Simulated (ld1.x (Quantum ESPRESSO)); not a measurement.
# A PAW potential for cadmium, from input to tests

Aim: build the potential from the settings below, then test how well it stands in for the atom: other configurations, scattering, ghost states and the plane-wave cutoff that it needs.

Method: ld1.x (Quantum ESPRESSO) 7.5, LDA (PZ), scalar-relativistic.

2 further runs of the same task are left out: 1 that didn't finish, 1 set aside as unsound or not needed.

## Step 1: The atom and the settings

Typed settings, in words:

```json
{
  "element": "cadmium (Cd, Z = 48)",
  "type": "PAW",
  "frozen core": "[Ar] 3d10",
  "valence charge": "20",
  "reference configuration": "4s2 4p6 4d10 5s2 5p0",
  "partial waves": "4s (bound): rcut 1.25, rcutus 1.70 bohr; 5s (bound): rcut 1.25, rcutus 1.70 bohr; 4p (bound): rcut 1.70, rcutus 2.10 bohr; 5p (bound, empty): rcut 1.70, rcutus 2.10 bohr; 4d (bound): rcut 1.20, rcutus 1.45 bohr; 4d channel at -0.3 Ry: rcut 1.20, rcutus 1.45 bohr",
  "local potential": "all-electron potential smoothed inside 1.45 bohr (lloc = -2)",
  "core correction": "Bessel-smoothed model core, default radius (core density twice the valence density)",
  "augmentation charge": "BG, radius 1.35 bohr"
}
```

## Step 2: Generation

Contents of Cd.in:

```
 &input
   title='Cd', zed=48., rel=1, dft='PZ', iswitch=3,
   config='[Kr] 4d10 5s2 5p0',
   nld=3, rlderiv=2.30, eminld=-10.0, emaxld=5.0, deld=0.04
 /
 &inputp
   pseudotype=3, lpaw=.true., tm=.true., lloc=-2, rcloc=1.45,
   nlcc=.true., new_core_ps=.true.,
   which_augfun='BG', rmatch_augfun=1.35,
   file_pseudopw='Cd.UPF', file_wfcaegen='ae.wfc', file_wfcncgen='nc.wfc', file_beta='beta', file_chi='chi', file_wfcusgen='us.wfc'
 /
6
4S  1  0   2.00   0.00  1.25  1.70  0.0
5S  2  0   2.00   0.00  1.25  1.70  0.0
4P  2  1   6.00   0.00  1.70  2.10  0.0
5P  3  1   0.00   0.00  1.70  2.10  0.0
4D  3  2  10.00   0.00  1.20  1.45  0.0
4D  3  2   0.00  -0.30  1.20  1.45  0.0
 &test
   configts(1)='4s2 4p6 4d10 5s2 5p0'
 /
```

On the command line:

```console
$ ld1.x < Cd.in > Cd.out
```

The output, Cd.out (without the banner and most projector matrices):

```text
     Program LD1 v.7.5
     --------------------------- All-electron run ----------------------------

     Cd
     scalar relativistic calculation

     atomic number is 48.00
     dft =PZ   lsd =0 sic =0 latt =0  beta=0.20 tr2=1.0E-14
     Exchange-correlation= PZ
                           (   1   1   0   0   0   0   0)
     mesh =1239 r(mesh) =  99.86297 a.u. xmin = -7.00 dx = 0.01250
     1 Ry =  13.60569312 eV, c = 137.03599908

     n l     nl                  e(Ry)          e(Ha)          e(eV)
     1 0     1S 1( 2.00)     -1947.2329      -973.6165    -26493.4535
     2 0     2S 1( 2.00)      -289.1580      -144.5790     -3934.1949
     2 1     2P 1( 6.00)      -259.6260      -129.8130     -3532.3916
     3 0     3S 1( 2.00)       -53.8567       -26.9283      -732.7574
     3 1     3P 1( 6.00)       -44.1687       -22.0843      -600.9454
     4 0     4S 1( 2.00)        -7.7793        -3.8896      -105.8426
     4 1     4P 1( 6.00)        -4.9234        -2.4617       -66.9860
     3 2     3D 1(10.00)       -28.9592       -14.4796      -394.0100
     4 2     4D 1(10.00)        -0.8743        -0.4372       -11.8957
     5 0     5S 1( 2.00)        -0.4381        -0.2191        -5.9613
     5 1     5P 1( 0.00)        -0.0978        -0.0489        -1.3302

     final scf error:  7.1E-15 reached in  24 iterations

     Etot =  -11179.219158 Ry,   -5589.609579 Ha, -152101.025213 eV

     Ekin =   11629.873110 Ry,    5814.936555 Ha,  158232.484588 eV
     Encl =  -27039.620360 Ry,  -13519.810180 Ha, -367892.776776 eV
     Eh   =    4528.931538 Ry,    2264.465769 Ha,   61619.252685 eV
     Exc  =    -298.403446 Ry,    -149.201723 Ha,   -4059.985710 eV

     normalization and overlap integrals

     s(1S/1S) =  1.000000  <r> =   0.0304  <r2> =    0.0013  r(max) =   0.0198
     s(2S/2S) =  1.000000  <r> =   0.1318  <r2> =    0.0205  r(max) =   0.1112
     s(2P/2P) =  1.000000  <r> =   0.1149  <r2> =    0.0161  r(max) =   0.0888
     s(3S/3S) =  1.000000  <r> =   0.3590  <r2> =    0.1474  r(max) =   0.3259
     s(3P/3P) =  1.000000  <r> =   0.3576  <r2> =    0.1484  r(max) =   0.3178
     s(4S/4S) =  1.000000  <r> =   0.8784  <r2> =    0.8751  r(max) =   0.7916
     s(4P/4P) =  1.000000  <r> =   0.9598  <r2> =    1.0568  r(max) =   0.8427
     s(3D/3D) =  1.000000  <r> =   0.3350  <r2> =    0.1335  r(max) =   0.2668
     s(4D/4D) =  1.000000  <r> =   1.2925  <r2> =    2.0445  r(max) =   0.9790
     s(5S/5S) =  1.000000  <r> =   2.8667  <r2> =    9.5110  r(max) =   2.3194
     s(5P/5P) =  1.000000  <r> =   4.3420  <r2> =   22.6485  r(max) =   3.2505

     ------------------------ End of All-electron run ------------------------

     --------------------- Generating PAW atomic setup --------------------

      Generating local potential from pseudized AE potential:
      Matching radius rcloc =   1.4500
      Enforcing V''(0)=0 (lloc=-2)

      Local pseudo, rcloc= 1.461 Estimated cut-off energy=    15.19 Ry

      Computing core charge for nlcc:

       r > 0.57 : true rho core
      Core charge pseudized with two Bessel functions
      Integrated core pseudo-charge :  17.44
      Wfc-us  4S rcutus= 1.697  Estimated cut-off energy=    19.99 Ry
      Wfc-us  5S rcutus= 1.697  Estimated cut-off energy=    40.75 Ry
      Wfc-us  4P rcutus= 2.125  Estimated cut-off energy=    19.98 Ry
      Wfc-us  5P rcutus= 2.125  Estimated cut-off energy=    15.34 Ry
      Wfc-us  4D rcutus= 1.461  Estimated cut-off energy=    54.24 Ry
      Wfc-us  4D rcutus= 1.461  Estimated cut-off energy=    56.67 Ry

     Required augmentation: BG   radius:    1.350000
     Message from routine us2paw:
     WARNING: using Bloechl style augmentation functions is not a good idea, as analytical overlap are not implemented in pwscf: use BESSEL or GAUSS instead.
     Message from routine us2paw:
     WARNING: using Bloechl style augmentation functions is not a good idea, as analytical overlap are not implemented in pwscf: use BESSEL or GAUSS instead.
     Message from routine us2paw:
     WARNING: using Bloechl style augmentation functions is not a good idea, as analytical overlap are not implemented in pwscf: use BESSEL or GAUSS instead.
     Message from routine us2paw:
     WARNING: using Bloechl style augmentation functions is not a good idea, as analytical overlap are not implemented in pwscf: use BESSEL or GAUSS instead.
     [... 1 repeated line left out ...]
     WARNING: using Bloechl style augmentation functions is not a good idea, as analytical overlap are not implemented in pwscf: use BESSEL or GAUSS instead.
     [... 1 repeated line left out ...]
     WARNING: using Bloechl style augmentation functions is not a good idea, as analytical overlap are not implemented in pwscf: use BESSEL or GAUSS instead.
     [... 1 repeated line left out ...]
     WARNING: using Bloechl style augmentation functions is not a good idea, as analytical overlap are not implemented in pwscf: use BESSEL or GAUSS instead.
     [... 1 repeated line left out ...]
     WARNING: using Bloechl style augmentation functions is not a good idea, as analytical overlap are not implemented in pwscf: use BESSEL or GAUSS instead.
     [... 1 repeated line left out ...]
     WARNING: using Bloechl style augmentation functions is not a good idea, as analytical overlap are not implemented in pwscf: use BESSEL or GAUSS instead.
     [... 1 repeated line left out ...]
     WARNING: using Bloechl style augmentation functions is not a good idea, as analytical overlap are not implemented in pwscf: use BESSEL or GAUSS instead.
     [... 1 repeated line left out ...]
     WARNING: using Bloechl style augmentation functions is not a good idea, as analytical overlap are not implemented in pwscf: use BESSEL or GAUSS instead.
     [... 1 repeated line left out ...]
     WARNING: using Bloechl style augmentation functions is not a good idea, as analytical overlap are not implemented in pwscf: use BESSEL or GAUSS instead.
     [... 1 repeated line left out ...]
     WARNING: using Bloechl style augmentation functions is not a good idea, as analytical overlap are not implemented in pwscf: use BESSEL or GAUSS instead.
     [... 1 repeated line left out ...]
     WARNING: using Bloechl style augmentation functions is not a good idea, as analytical overlap are not implemented in pwscf: use BESSEL or GAUSS instead.
     [... 1 repeated line left out ...]
     WARNING: using Bloechl style augmentation functions is not a good idea, as analytical overlap are not implemented in pwscf: use BESSEL or GAUSS instead.
     [... 1 repeated line left out ...]
     WARNING: using Bloechl style augmentation functions is not a good idea, as analytical overlap are not implemented in pwscf: use BESSEL or GAUSS instead.
     [... 1 repeated line left out ...]
     WARNING: using Bloechl style augmentation functions is not a good idea, as analytical overlap are not implemented in pwscf: use BESSEL or GAUSS instead.
     [... 1 repeated line left out ...]
     WARNING: using Bloechl style augmentation functions is not a good idea, as analytical overlap are not implemented in pwscf: use BESSEL or GAUSS instead.
     [... 1 repeated line left out ...]
     WARNING: using Bloechl style augmentation functions is not a good idea, as analytical overlap are not implemented in pwscf: use BESSEL or GAUSS instead.
     [... 1 repeated line left out ...]
     WARNING: using Bloechl style augmentation functions is not a good idea, as analytical overlap are not implemented in pwscf: use BESSEL or GAUSS instead.
     [... 1 repeated line left out ...]
     WARNING: using Bloechl style augmentation functions is not a good idea, as analytical overlap are not implemented in pwscf: use BESSEL or GAUSS instead.
     [... 1 repeated line left out ...]
     WARNING: using Bloechl style augmentation functions is not a good idea, as analytical overlap are not implemented in pwscf: use BESSEL or GAUSS instead.
     [... 1 repeated line left out ...]
     WARNING: using Bloechl style augmentation functions is not a good idea, as analytical overlap are not implemented in pwscf: use BESSEL or GAUSS instead.
     [... 1 repeated line left out ...]
     WARNING: using Bloechl style augmentation functions is not a good idea, as analytical overlap are not implemented in pwscf: use BESSEL or GAUSS instead.
     [... 1 repeated line left out ...]
     WARNING: using Bloechl style augmentation functions is not a good idea, as analytical overlap are not implemented in pwscf: use BESSEL or GAUSS instead.
     Gaussians generated with zeta:    16.598080

     Estimated PAW energy = -595.933636 Ryd

     The PAW screened D coefficients
    -1.82658     1.96557     0.00000     0.00000     0.00000     0.00000
     1.96557     0.75394     0.00000     0.00000     0.00000     0.00000
     0.00000     0.00000    -4.27605    -0.37839     0.00000     0.00000
     0.00000     0.00000    -0.37839     0.10114     0.00000     0.00000
     0.00000     0.00000     0.00000     0.00000    -2.05333    -1.27267
     0.00000     0.00000     0.00000     0.00000    -1.27267    -0.78722

     The PAW descreened D coefficients (US)
     1.76386    -5.14420     0.00000     0.00000     0.00000     0.00000
    -5.14420    -5.72795     0.00000     0.00000     0.00000     0.00000
     0.00000     0.00000    16.89131     3.31056     0.00000     0.00000
     0.00000     0.00000     3.31056     0.22068     0.00000     0.00000
     0.00000     0.00000     0.00000     0.00000     1.42342     0.99083
     0.00000     0.00000     0.00000     0.00000     0.99083     0.68452

     ------------------- End of pseudopotential generation -------------------

     [... the all-electron block is printed once more ...]


     Computing logarithmic derivative in   2.30497

       Warning: n=3, l=1 expected 1 nodes, found 0
       Setting wfc to zero for this iteration
       (This warning will only be printed once per wavefunction)

       Zero norm: self consistency problem; state:  5 (l=  1, j=0.0)
     Computing logarithmic derivative in   2.30497
     Computing the partial wave expansion
     R is outside the sphere for l=    0 j= 0.00
     R is outside the sphere for l=    0 j= 0.00
     R is outside the sphere for l=    1 j= 0.00
     R is outside the sphere for l=    1 j= 0.00
     R is outside the sphere for l=    2 j= 0.00
     R is outside the sphere for l=    2 j= 0.00

     ---------------------- Testing the pseudopotential ----------------------

     Cd
     scalar relativistic calculation

     atomic number is 48.00   valence charge is 20.00
     dft = SLA  PZ   NOGX NOGC   lsd =0 sic =0 latt =0  beta=0.20 tr2=1.0E-14
     mesh =1239 r(mesh) =  99.86297 xmin = -7.00 dx = 0.01250

     n l     nl             e AE (Ry)        e PS (Ry)    De AE-PS (Ry)
     1 0     4S   1( 2.00)       -7.77929       -7.77920       -0.00009
     2 1     4P   1( 6.00)       -4.92338       -4.92316       -0.00022
     3 2     4D   1(10.00)       -0.87432       -0.87425       -0.00007
     2 0     5S   1( 2.00)       -0.43815       -0.43817        0.00002
     3 1     5P   1( 0.00)       -0.09777       -0.09777        0.00000

     eps = 5.9E-15  iter = 10

     Etot =  -11179.219158 Ry,   -5589.609579 Ha, -152101.025213 eV
     Etotps =  -595.933686 Ry,    -297.966843 Ha,   -8108.090859 eV

     Ekin =     447.976606 Ry,     223.988303 Ha,    6095.032222 eV
     Encl =   -1036.735640 Ry,    -518.367820 Ha,  -14105.506972 eV
     Ehrt =     291.229453 Ry,     145.614727 Ha,    3962.378567 eV
     Ecxc =    -298.404105 Ry,    -149.202052 Ha,   -4059.994676 eV
     (Ecc =     -84.341766 Ry,     -42.170883 Ha,   -1147.528189 eV)

     ---------------------- End of pseudopotential test ----------------------
```

Wall time 2.9 s (1 thread, shared host). (Generation and the later configuration tests together.)

All-electron and pseudo partial waves u(r) = r·R(r), from the program's wave files:

```csv
r (bohr),5p AE,5p PS
0.105,-0.0460,0.0002
0.210,0.0963,0.0011
0.315,0.0953,0.0027
0.420,-0.0004,0.0056
0.525,-0.1005,0.0101
0.630,-0.1644,0.0169
0.735,-0.1854,0.0264
0.840,-0.1712,0.0392
0.945,-0.1333,0.0555
1.050,-0.0815,0.0755
1.155,-0.0233,0.0993
1.260,0.0365,0.1265
1.365,0.0947,0.1567
1.470,0.1496,0.1892
1.575,0.2002,0.2233
1.680,0.2460,0.2579
1.785,0.2871,0.2922
1.890,0.3235,0.3251
1.995,0.3556,0.3558
2.100,0.3835,0.3835
2.205,0.4077,0.4077
2.310,0.4283,0.4283
2.415,0.4459,0.4459
2.520,0.4605,0.4605
2.625,0.4725,0.4725
2.730,0.4822,0.4822
```

(Continued in part 2 of 2.)
